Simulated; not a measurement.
# Zn3C4: what a guessed cell relaxes into, part 2 of 2

Aim: relax a trial structure of Zn3C4 and see where it ends.

DFT PBE, scalar-relativistic, plane waves, PAW.

### 5 Spin check on a coarse mesh

File input.yaml:

```yaml
crystal:
  lattice:
    - [4.1308610344, 0.0, 0.0]
    - [0.0, 4.1308610344, 0.0]
    - [0.0, 0.0, 4.1308610344]
  atoms:
    - { symbol: Zn, position: [0.0, 0.5, 0.5] }
    - { symbol: Zn, position: [0.5, 0.0, 0.5] }
    - { symbol: Zn, position: [0.5, 0.5, 0.0] }
    - { symbol: C, position: [0.5, 0.0, 0.0], spin: 1.0 }
    - { symbol: C, position: [0.0, 0.5, 0.0], spin: 1.0 }
    - { symbol: C, position: [0.0, 0.0, 0.5], spin: 1.0 }
    - { symbol: C, position: [0.0, 0.0, 0.0], spin: 1.0 }
basis:
  ecutwfc: 420
kpoints:
  mp_grid: { grid: [4, 4, 4] }
hamiltonian:
  xc: pbe
scf:
  occupations: { method: gaussian, width: 0.1 }
  lower_state_search: "off"
output:
  forces: true
  stress: true
  eigenvalues: true
  populations: true
magnetization:
  spin_polarized: true
```

On the command line:

```
dft run input.yaml --threads 1 --pin off --max-ram 2048MiB --backend cpu --events-out ev --progress --plain --runs-dir out
```

Standard output (excerpt; [...] marks lines left out):

```text
[...]
SCF converged after 17 iterations
Magnetization: 0.0000 μB (26.0000 up, 26.0000 down)
Absolute magnetization: 0.0000 μB (∫|ρ↑−ρ↓|, with the PAW one-centre terms)
Spin contamination: 0.0000 ħ² per cell (⟨S²⟩ above its minimum at these occupations)
[...]
Free energy (F): -10948.180404 eV
[...]
E sigma→0 (E₀):  -10948.176158 eV
Entropy (-TS):   -0.008491 eV (-1.213 meV/atom)
Fermi energy:    11.180152 eV
[...]
        0.000000       0.000000      -0.120788
  P = ⅓ Tr σ = -0.1208 GPa (-1.208 kbar)
--- Band table (eV; the first three rows and the last of 20) ---
[...]
--- Löwdin populations: 7 sites ---
  site symbol       q [e]    m [muB]
     0     Zn     10.6469    -0.0000
     1     Zn     10.6469    -0.0000
     2     Zn     10.6469    -0.0000
     3      C      5.0982     0.0000
     4      C      5.0982     0.0000
     5      C      5.0982     0.0000
     6      C      4.1213     0.0000
  spilling = 0.012374 (of n_electrons = 52.000000)
```

It took 7.3 s on 1 thread of Arm Neoverse V1, shared host; peak memory 0.34 GiB.

Per atom:

| atom | Löwdin electrons |
| --- | --- |
| Zn1 | 10.65 |
| Zn2 | 10.65 |
| Zn3 | 10.65 |
| C4 | 5.10 |
| C5 | 5.10 |
| C6 | 5.10 |
| C7 | 4.12 |

The Löwdin counts miss 0.64 of the 52 electrons, which the atomic orbitals do not span, so they are no charges.

The same cell is solved with trial moments on C. The largest site moment that stays is 0.00 μB and the cell's total 0.00 μB. The workflow keeps spin only above 0.25 μB on a site, so the next run goes without spin.

### 6 Relaxation on the finer mesh

The end of the coarse run is made exact in the group found at a tolerance of 0.06 Å and reduced to its primitive cell.

File input.yaml:

```yaml
crystal:
  lattice:
    - [4.1308610344, 0.0, 0.0]
    - [0.0, 4.1308610344, 0.0]
    - [0.0, 0.0, 4.1308610344]
  atoms:
    - { symbol: Zn, position: [0.0, 0.5, 0.5] }
    - { symbol: Zn, position: [0.5, 0.0, 0.5] }
    - { symbol: Zn, position: [0.5, 0.5, 0.0] }
    - { symbol: C, position: [0.5, 0.0, 0.0] }
    - { symbol: C, position: [0.0, 0.5, 0.0] }
    - { symbol: C, position: [0.0, 0.0, 0.5] }
    - { symbol: C, position: [0.0, 0.0, 0.0] }
basis:
  ecutwfc: 420
kpoints:
  mp_grid: { grid: [10, 10, 10] }
hamiltonian:
  xc: pbe
scf:
  occupations: { method: gaussian, width: 0.1 }
output:
  forces: true
  stress: true
  eigenvalues: true
relax:
  adjacent_minimum: "off"
  f_tol: 0.01
  max_steps: 80
  cell: { stress_tol: 0.05 }
```

On the command line:

```
dft run input.yaml --threads 1 --pin off --max-ram 2048MiB --backend cpu --events-out ev --progress --plain --runs-dir out
```

Standard output:

```text
Warning: RAYON_NUM_THREADS=1 ignored (pool sized by the plan → 1); use --threads N
Engine: dft, aarch64-unknown-linux-gnu
Pseudopotentials: kind: paw
Pseudopotential: Zn, paw, valence charge 12, recommended cutoff 420 eV (normal), Zn.paw
Pseudopotential: C, paw, valence charge 4, recommended cutoff 420 eV (normal), C.paw
Functional definition: PBE
  parameter kappa = 0.804
  parameter beta = 0.06672455060314922
  exchange = pbe_x(kappa = kappa, mu = beta*pi^2/3)
  correlation = pbe_c(beta = beta)
Crystal: 7 atoms, lattice volume = 70.489 Å³
Basis set: ecut = 420 eV, 1357 PW (Γ), exchange–correlation on 60×60×60 points (8 copies of the dense FFT grid, shifted against one another)
Bands: 33, of which v1, the nominal top of the filled ones, is band 26 counted from 1 (25 counted from 0)
Symmetry: 48 space group operations
Space group: Pm-3m (ITA 221), of the structure as read, at distance tolerance 4.1e-5 Å
k-points: 56 of 1000
Non-local potential: Zn, projectors of the file, l = 0: 2, l = 1: 2, l = 2: 3, l = 3: 1
Non-local potential: C, projectors of the file, l = 0: 2, l = 1: 2, l = 2: 1
PAW form: soft (Blöchl's): semilocal exchange-correlation on the pseudo side does not see the compensation charge
PAW one-centre angular grid: Zn, 590 points (default); XC on 64 Gauss nodes
PAW one-centre angular grid: C, 110 points (default); XC on 64 Gauss nodes
Initial density: superposition of atomic densities (neutral atoms: chi_scale 0, normalization atom), corrected by the library's trained network
Initial wavefunctions: pseudopotential atomic-orbital guess
Functional: x = pbe(κ = 0.804, μ = 0.2195149727645171), c = pbe(β = 0.06672455060314922)
SCF iter   1: F=—  HF=-10947.688774 eV  |F-HF|=—  |Δ(HF+E_count)|=         —  Δρ=5.66e-3  dr2=3.27e-2  ethr=1.77e-3  ⟨swp⟩=5.9  Hψ=7664  notcnv=0  defer=5
preconditioner: auto → Kerker (q_TF=auto, 2.593 Å⁻¹)  [metal: Δε(μ)=0.010 eV  Ē_g=10.295 eV  σ=0.100 eV  W_gap=0.05  n_scr=18 (ndim 8)  ℏωp=31.9 eV  f_vac=0.000  D(μ)=3.70/eV (n_scr^D=32)]
SCF iter   2: F=—  HF=-10947.685640 eV  |F-HF|=—  |Δ(HF+E_count)|=   3.13e-3  Δρ=2.39e-3  dr2=9.73e-3  ethr=6.28e-5  ⟨swp⟩=2.3  Hψ=3547  notcnv=0  defer=8
SCF iter   3: F=—  HF=-10947.684880 eV  |F-HF|=—  |Δ(HF+E_count)|=   7.60e-4  Δρ=2.46e-3  dr2=3.05e-3  ethr=1.87e-5  ⟨swp⟩=2.4  Hψ=3041  notcnv=0  defer=8
SCF iter   4: F=—  HF=-10947.684078 eV  |F-HF|=—  |Δ(HF+E_count)|=   8.02e-4  Δρ=6.41e-4  dr2=3.61e-4  ethr=5.86e-6  ⟨swp⟩=2.0  Hψ=2786  notcnv=0  defer=10
SCF iter   5: F=—  HF=-10947.683990 eV  |F-HF|=—  |Δ(HF+E_count)|=   8.78e-5  Δρ=2.83e-4  dr2=5.94e-5  ethr=6.94e-7  ⟨swp⟩=2.9  Hψ=3363  notcnv=0  defer=10
SCF iter   6: F=—  HF=-10947.684053 eV  |F-HF|=—  |Δ(HF+E_count)|=   6.33e-5  Δρ=1.39e-4  dr2=1.19e-5  ethr=1.14e-7  ⟨swp⟩=2.4  Hψ=3018  notcnv=0  defer=11
SCF iter   7: F=—  HF=-10947.684051 eV  |F-HF|=—  |Δ(HF+E_count)|=   2.38e-6  Δρ=2.47e-5  dr2=3.11e-7  ethr=2.29e-8  ⟨swp⟩=2.6  Hψ=3104  notcnv=0  defer=11
SCF iter   8: F=-10947.684051 eV  HF=-10947.684051 eV  |F-HF|=1.65e-8  |Δ(HF+E_count)|=   1.71e-7  Δρ=9.11e-6  dr2=6.21e-8  ethr=1.92e-10  ⟨swp⟩=8.2  Hψ=7600  notcnv=0
SCF 1 converged in 8 iterations: F = -10947.684051 eV  dr2 = 6.21e-8
relax step   1: F+E_penalty+E_count = -10947.68405106 eV  Δ(F+E_penalty+E_count) = +0.000e0 eV  max|allowed force component| = 3.247e-29 eV/Å  Δτ_max = 0.0000 Å  P = +0.607 GPa  Ω = 70.489 Å³  (8 SCF iters, dr2 threshold 1.00e-7 eV, accepted)
Crystal: 7 atoms, lattice volume = 70.643 Å³
Initial density: handed on by an earlier stage of this run
Initial wavefunctions: those handed on with the density
iter 1 solved again at ethr=2.35e-7 eV; its pass at ethr=3.10e-3 eV (dr2=1.22e-4 eV) is discarded
SCF iter   1: F=—  HF=-10947.684084 eV  |F-HF|=—  |Δ(HF+E_count)|=         —  Δρ=4.34e-4  dr2=1.34e-4  ethr=2.35e-7  ⟨swp⟩=2.2  Hψ=8601  notcnv=0
preconditioner: auto → Kerker (q_TF=auto, 2.592 Å⁻¹)  [metal: Δε(μ)=0.017 eV  Ē_g=10.280 eV  σ=0.100 eV  W_gap=0.10  n_scr=18 (ndim 8)  ℏωp=31.9 eV  f_vac=0.000  D(μ)=3.92/eV (n_scr^D=32)]
SCF iter   2: F=—  HF=-10947.684118 eV  |F-HF|=—  |Δ(HF+E_count)|=   3.32e-5  Δρ=8.92e-5  dr2=6.58e-6  ethr=2.35e-7  ⟨swp⟩=2.1  Hψ=3085  notcnv=0
SCF iter   3: F=—  HF=-10947.684113 eV  |F-HF|=—  |Δ(HF+E_count)|=   4.28e-6  Δρ=9.07e-5  dr2=5.36e-6  ethr=1.35e-9  ⟨swp⟩=7.0  Hψ=9291  notcnv=0
SCF iter   4: F=-10947.684112 eV  HF=-10947.684112 eV  |F-HF|=5.54e-8  |Δ(HF+E_count)|=   1.25e-6  Δρ=2.17e-5  dr2=1.53e-7  ethr=1.35e-9  ⟨swp⟩=3.0  Hψ=7824  notcnv=0
SCF 2 converged in 4 iterations: F = -10947.684112 eV  dr2 = 1.53e-7
relax step   2: F+E_penalty+E_count = -10947.68411227 eV  Δ(F+E_penalty+E_count) = -6.121e-5 eV  max|allowed force component| = 1.188e-29 eV/Å  Δτ_max = 0.0000 Å  P = +0.280 GPa  Ω = 70.643 Å³  energy of the carried Pulay correction = -3.642e-4 eV  (4 SCF iters, dr2 threshold 7.00e-7 eV, accepted)
Crystal: 7 atoms, lattice volume = 70.775 Å³
iter 1 solved again at ethr=1.79e-7 eV; its pass at ethr=3.10e-3 eV (dr2=9.33e-5 eV) is discarded
SCF iter   1: F=—  HF=-10947.683881 eV  |F-HF|=—  |Δ(HF+E_count)|=         —  Δρ=3.73e-4  dr2=1.02e-4  ethr=1.79e-7  ⟨swp⟩=2.2  Hψ=8655  notcnv=0
preconditioner: auto → Kerker (q_TF=auto, 2.592 Å⁻¹)  [metal: Δε(μ)=0.017 eV  Ē_g=10.267 eV  σ=0.100 eV  W_gap=0.10  n_scr=18 (ndim 8)  ℏωp=31.8 eV  f_vac=0.000  D(μ)=3.94/eV (n_scr^D=32)]
SCF iter   2: F=—  HF=-10947.683918 eV  |F-HF|=—  |Δ(HF+E_count)|=   3.72e-5  Δρ=8.35e-5  dr2=5.33e-6  ethr=1.79e-7  ⟨swp⟩=2.2  Hψ=3167  notcnv=0
SCF iter   3: F=—  HF=-10947.683915 eV  |F-HF|=—  |Δ(HF+E_count)|=   3.12e-6  Δρ=7.81e-5  dr2=3.97e-6  ethr=1.02e-8  ⟨swp⟩=2.0  Hψ=3128  notcnv=0
SCF iter   4: F=-10947.683915 eV  HF=-10947.683914 eV  |F-HF|=1.11e-7  |Δ(HF+E_count)|=   7.90e-7  Δρ=2.37e-5  dr2=1.67e-7  ethr=3.78e-10  ⟨swp⟩=3.4  Hψ=8089  notcnv=0
SCF 3 converged in 4 iterations: F = -10947.683915 eV  dr2 = 1.67e-7
relax step   3: F+E_penalty+E_count = -10947.68391454 eV  Δ(F+E_penalty+E_count) = +1.977e-4 eV  max|allowed force component| = 1.651e-29 eV/Å  Δτ_max = 0.0000 Å  P = +0.000 GPa  Ω = 70.775 Å³  energy of the carried Pulay correction = -6.772e-4 eV  (4 SCF iters, dr2 threshold 1.96e-7 eV, accepted)
Initial wavefunctions: pseudopotential atomic-orbital guess (no wavefunctions were taken with the density)
iter 1 solved again at ethr=8.74e-8 eV; its pass at ethr=3.10e-3 eV (dr2=4.54e-5 eV) is discarded
SCF iter   1: F=—  HF=-10947.684571 eV  |F-HF|=—  |Δ(HF+E_count)|=         —  Δρ=2.84e-5  dr2=1.84e-7  ethr=8.74e-8  ⟨swp⟩=3.0  Hψ=12442  notcnv=0
preconditioner: auto → Kerker (q_TF=auto, 2.592 Å⁻¹)  [metal: Δε(μ)=0.017 eV  Ē_g=10.264 eV  σ=0.100 eV  W_gap=0.09  n_scr=18 (ndim 8)  ℏωp=31.8 eV  f_vac=0.000  D(μ)=3.94/eV (n_scr^D=32)]
SCF iter   2: F=—  HF=-10947.684630 eV  |F-HF|=—  |Δ(HF+E_count)|=   5.92e-5  Δρ=2.15e-5  dr2=1.77e-7  ethr=3.53e-10  ⟨swp⟩=2.1  Hψ=3365  notcnv=0
SCF iter   3: F=—  HF=-10947.684630 eV  |F-HF|=—  |Δ(HF+E_count)|=   5.68e-9  Δρ=1.18e-5  dr2=3.82e-8  ethr=3.41e-10  ⟨swp⟩=2.0  Hψ=2709  notcnv=0
SCF iter   4: F=—  HF=-10947.684630 eV  |F-HF|=—  |Δ(HF+E_count)|=   3.05e-8  Δρ=6.12e-6  dr2=1.11e-8  ethr=7.35e-11  ⟨swp⟩=2.6  Hψ=3284  notcnv=0
SCF iter   5: F=—  HF=-10947.684630 eV  |F-HF|=—  |Δ(HF+E_count)|=   5.50e-9  Δρ=1.75e-6  dr2=2.02e-9  ethr=2.13e-11  ⟨swp⟩=2.0  Hψ=3077  notcnv=0
SCF iter   6: F=—  HF=-10947.684630 eV  |F-HF|=—  |Δ(HF+E_count)|=  1.67e-10  Δρ=4.53e-7  dr2=8.24e-11  ethr=3.88e-12  ⟨swp⟩=2.5  Hψ=3276  notcnv=0
SCF iter   7: F=-10947.684630 eV  HF=-10947.684630 eV  |F-HF|=3.64e-12  |Δ(HF+E_count)|=  6.73e-11  Δρ=1.06e-7  dr2=5.87e-12  ethr=1.00e-12  ⟨swp⟩=4.2  Hψ=6182  notcnv=0
SCF 4 converged in 7 iterations: F = -10947.684630 eV  dr2 = 5.87e-12
relax step   4: F+E_penalty+E_count = -10947.68463046 eV  Δ(F+E_penalty+E_count) = -7.159e-4 eV  max|allowed force component| = 6.987e-30 eV/Å  Δτ_max = 0.0000 Å  P = +0.011 GPa  Ω = 70.775 Å³  stress off target by 1.13e-2 GPa  SCF on the basis re-selected at this cell (its energy is not comparable with the rows above)  (7 SCF iters)
basis re-selected at this cell: Δ(F+E_penalty+E_count) = -7.159e-4 eV, ΔP = +0.011 GPa vs the last step (what re-selecting the basis moved, of the pressure what is left beyond the Pulay correction that the steps carried, after the strain that the cell walked since its last selection, with what the two solves' SCF thresholds leave and, on support functions, any second-order correction that the steps lacked; it is no measure of the basis error at this ecutwfc). This SCF's stress stands 1.13e-2 GPa from its target on what of the cell is left free (relax.cell.stress_tol is 5.00e-2 GPa) and its largest allowed force component is 6.99e-30 eV/Å (relax.f_tol is 1.00e-2 eV/Å): within both
SCF converged after 7 iterations
Free energy (F): -10947.684630 eV
Harris-Foulkes:  -10947.684630 eV  (|F-HF|=3.64e-12)
Internal energy: -10947.664943 eV  (E = F + TS)
E sigma→0 (E₀):  -10947.674787 eV
Entropy (-TS):   -0.019687 eV (-2.812 meV/atom)
Fermi energy:    10.783445 eV
--- Per-component energies (eV) ---
  E_band       = 214.089988
  E_kinetic    = 722.482440
  E_local      = -4961.520447  (includes V_loc(G=0)·N_el)
  E_nonlocal   = 1935.591470
  E_hartree    = 2045.577303
  E_xc         = -601.717866
  E_vxc        = -391.526458  (∫ρ·V_xc dr)
  E_paw        = -5858.968125  (= ΣΔE_a)
  E_vpaw       = -1182.090638  (= ΣTr[D̂ρ^β])
  E_aug_tail   = -0.001031  (compensation charges beyond the density's cutoff)
  E_ewald      = -4229.108687
  E_smearing   = -0.019687  (= −TS)
  E_closure    = -0.000000  (closes the sum)
  Σ components = -10947.684630   (vs F -10947.684630, Δ=0.00e0)
--- Forces (eV/Å), atoms counted from 1 ---
  atom   1  Zn     0.00000000     0.00000000    -0.00000000
  atom   2  Zn     0.00000000     0.00000000    -0.00000000
  atom   3  Zn    -0.00000000     0.00000000     0.00000000
  atom   4  C      0.00000000    -0.00000000     0.00000000
  atom   5  C     -0.00000000    -0.00000000     0.00000000
  atom   6  C      0.00000000     0.00000000    -0.00000000
  atom   7  C     -0.00000000     0.00000000     0.00000000
  max |Σ_I F_I| component: 1.74e-29 eV/Å
--- Stress (GPa, compression-positive) ---
        0.011259      -0.000000      -0.000000
       -0.000000       0.011259      -0.000000
       -0.000000       0.000000       0.011259
  P = ⅓ Tr σ = 0.0113 GPa (0.113 kbar)
--- Band table (eV; the first three rows and the last of 56) ---
  k-point 0: bands = ["-4.4639", "-0.0274", "-0.0274", "2.8501", "3.1459", "3.1459", "3.1459", "3.7198", "3.7198", "3.7198", "3.7393", "3.7393", "3.8460", "4.0360", "4.0360", "4.0360", "4.3717", "4.3717", "4.3717", "4.5990", "5.7963", "5.7963", "9.1755", "9.1755", "9.1755", "9.6658", "9.6658", "9.6658", "12.6323", "15.8557", "15.8557", "18.0910", "18.0910"]
  k-point 1: bands = ["-4.3981", "-0.1297", "0.0217", "2.8696", "3.1381", "3.1381", "3.1513", "3.5333", "3.6602", "3.6602", "3.7148", "3.7316", "3.8073", "3.8136", "3.9611", "3.9611", "4.0360", "4.5635", "4.5635", "5.0476", "5.7365", "6.2940", "9.0956", "9.1186", "9.1186", "9.4463", "9.6375", "9.6375", "12.9371", "15.8370", "16.1830", "17.9462", "17.9744"]
  k-point 2: bands = ["-4.2059", "-0.4535", "0.1598", "2.8833", "3.0328", "3.1097", "3.1097", "3.1658", "3.5595", "3.5595", "3.6345", "3.7012", "3.7073", "3.7632", "3.8674", "3.8674", "4.0361", "4.9358", "4.9358", "5.0037", "5.5884", "7.5396", "8.8450", "8.8450", "8.9220", "9.0386", "9.6805", "9.6805", "13.5753", "15.7039", "17.0624", "17.3416", "17.6633"]
  k-point 55: bands = ["-0.9729", "-0.2347", "-0.2347", "-0.2347", "2.4003", "2.4003", "2.4003", "2.7778", "2.7778", "2.7778", "3.3906", "3.3906", "3.3906", "3.7629", "3.7629", "3.9163", "3.9163", "3.9163", "3.9673", "5.8477", "5.8477", "5.8477", "8.1932", "12.2497", "12.2497", "12.7436", "12.7436", "12.7436", "13.3045", "13.3045", "13.3045", "15.4098", "20.0319"]
--- Relaxed structure (3 steps of the walk, 3 accepted, 1 SCFs on fresh bases) ---
  F+E_penalty+E_count = -10947.68463046 eV   max|allowed force component| = 6.987e-30 eV/Å   (the final SCF, on the basis selected at the relaxed cell)
  cell:  # Å, volume = 70.7754 Å³
    - [4.136447210465354, -5.135813185032629e-34, 2.407412430484045e-35]
    - [-4.975319023000359e-34, 4.136447210465354, -1.2037062152420224e-35]
    - [2.407412430484045e-35, 8.024708101613482e-36, 4.136447210465354]
  atoms:
    - { symbol: Zn, position: [9.539669424572895e-38, 0.5, 0.5] }
    - { symbol: Zn, position: [0.5, 1.1924586788454733e-38, 0.5] }
    - { symbol: Zn, position: [0.5, 0.5, 2.1681066881257115e-38] }
    - { symbol: C, position: [0.5, 1.0298506767571239e-37, 6.504320063494187e-39] }
    - { symbol: C, position: [1.561036815309139e-37, 0.5, 6.50432006702708e-39] }
    - { symbol: C, position: [-2.601728023807313e-38, -4.119402706840924e-38, 0.5] }
    - { symbol: C, position: [-5.1167317815030884e-37, 4.227808040985346e-38, -8.672426754269544e-39] }
```

It took 36 s on 1 thread of Arm Neoverse V1, shared host; peak memory 0.39 GiB.

Relaxation path:

| step | E - E(step 1) (eV/cell) | largest force component (eV/Å) | pressure (GPa) | volume (Å³) |
| --- | --- | --- | --- | --- |
| 1 | 0.0000 | 0.0000 | 0.61 | 70.49 |
| 2 | -0.0001 | 0.0000 | 0.28 | 70.64 |
| 3 | 0.0001 | 0.0000 | 0.00 | 70.78 |
| 4 | -0.0006 | 0.0000 | 0.01 | 70.78 |

Step 1 is the start. Step 4 repeats the geometry before it on a plane-wave basis chosen anew for that cell, so its energy need not be comparable with the rows above.

|  | before | after | change |
| --- | --- | --- | --- |
| a (Å) | 4.131 | 4.136 | +0.1 % |
| b (Å) | 4.131 | 4.136 | +0.1 % |
| c (Å) | 4.131 | 4.136 | +0.1 % |
| volume (Å³/atom) | 10.07 | 10.11 | +0.4 % |
| shortest distance (Å) | 2.065 | 2.068 | +0.1 % |
| space group (0.01 Å) | Pm-3m | Pm-3m | same |

Forces and stress were held to the start's 48 operations: a distortion of lower symmetry was not tested.

### 7 Summary of results

What follows sums up all 2 parts. Changes of volume or cell count from the first structure of part 1.

| quantity | value |
| --- | --- |
| symmetry at the end (tolerance 0.05 Å) | space group Pm-3m (No. 221) |
| conventional cell | a = 4.136 Å, b = 4.136 Å, c = 4.136 Å, α = 90.00°, β = 90.00°, γ = 90.00° |
| volume | 10.11 Å³/atom |
| energy over the elements | +1.88 eV/atom |
| gap on the mesh | none (metal) |

In words: The space group Pm-3m (No. 221) is kept, and the volume per atom shrinks by 26.2 % from the first guess. The formation energy is positive, so the separate elements lie lower. No finished test with a distortion of lower symmetry is shown, so the end may be a saddle point. Other magnetic orders were not searched.
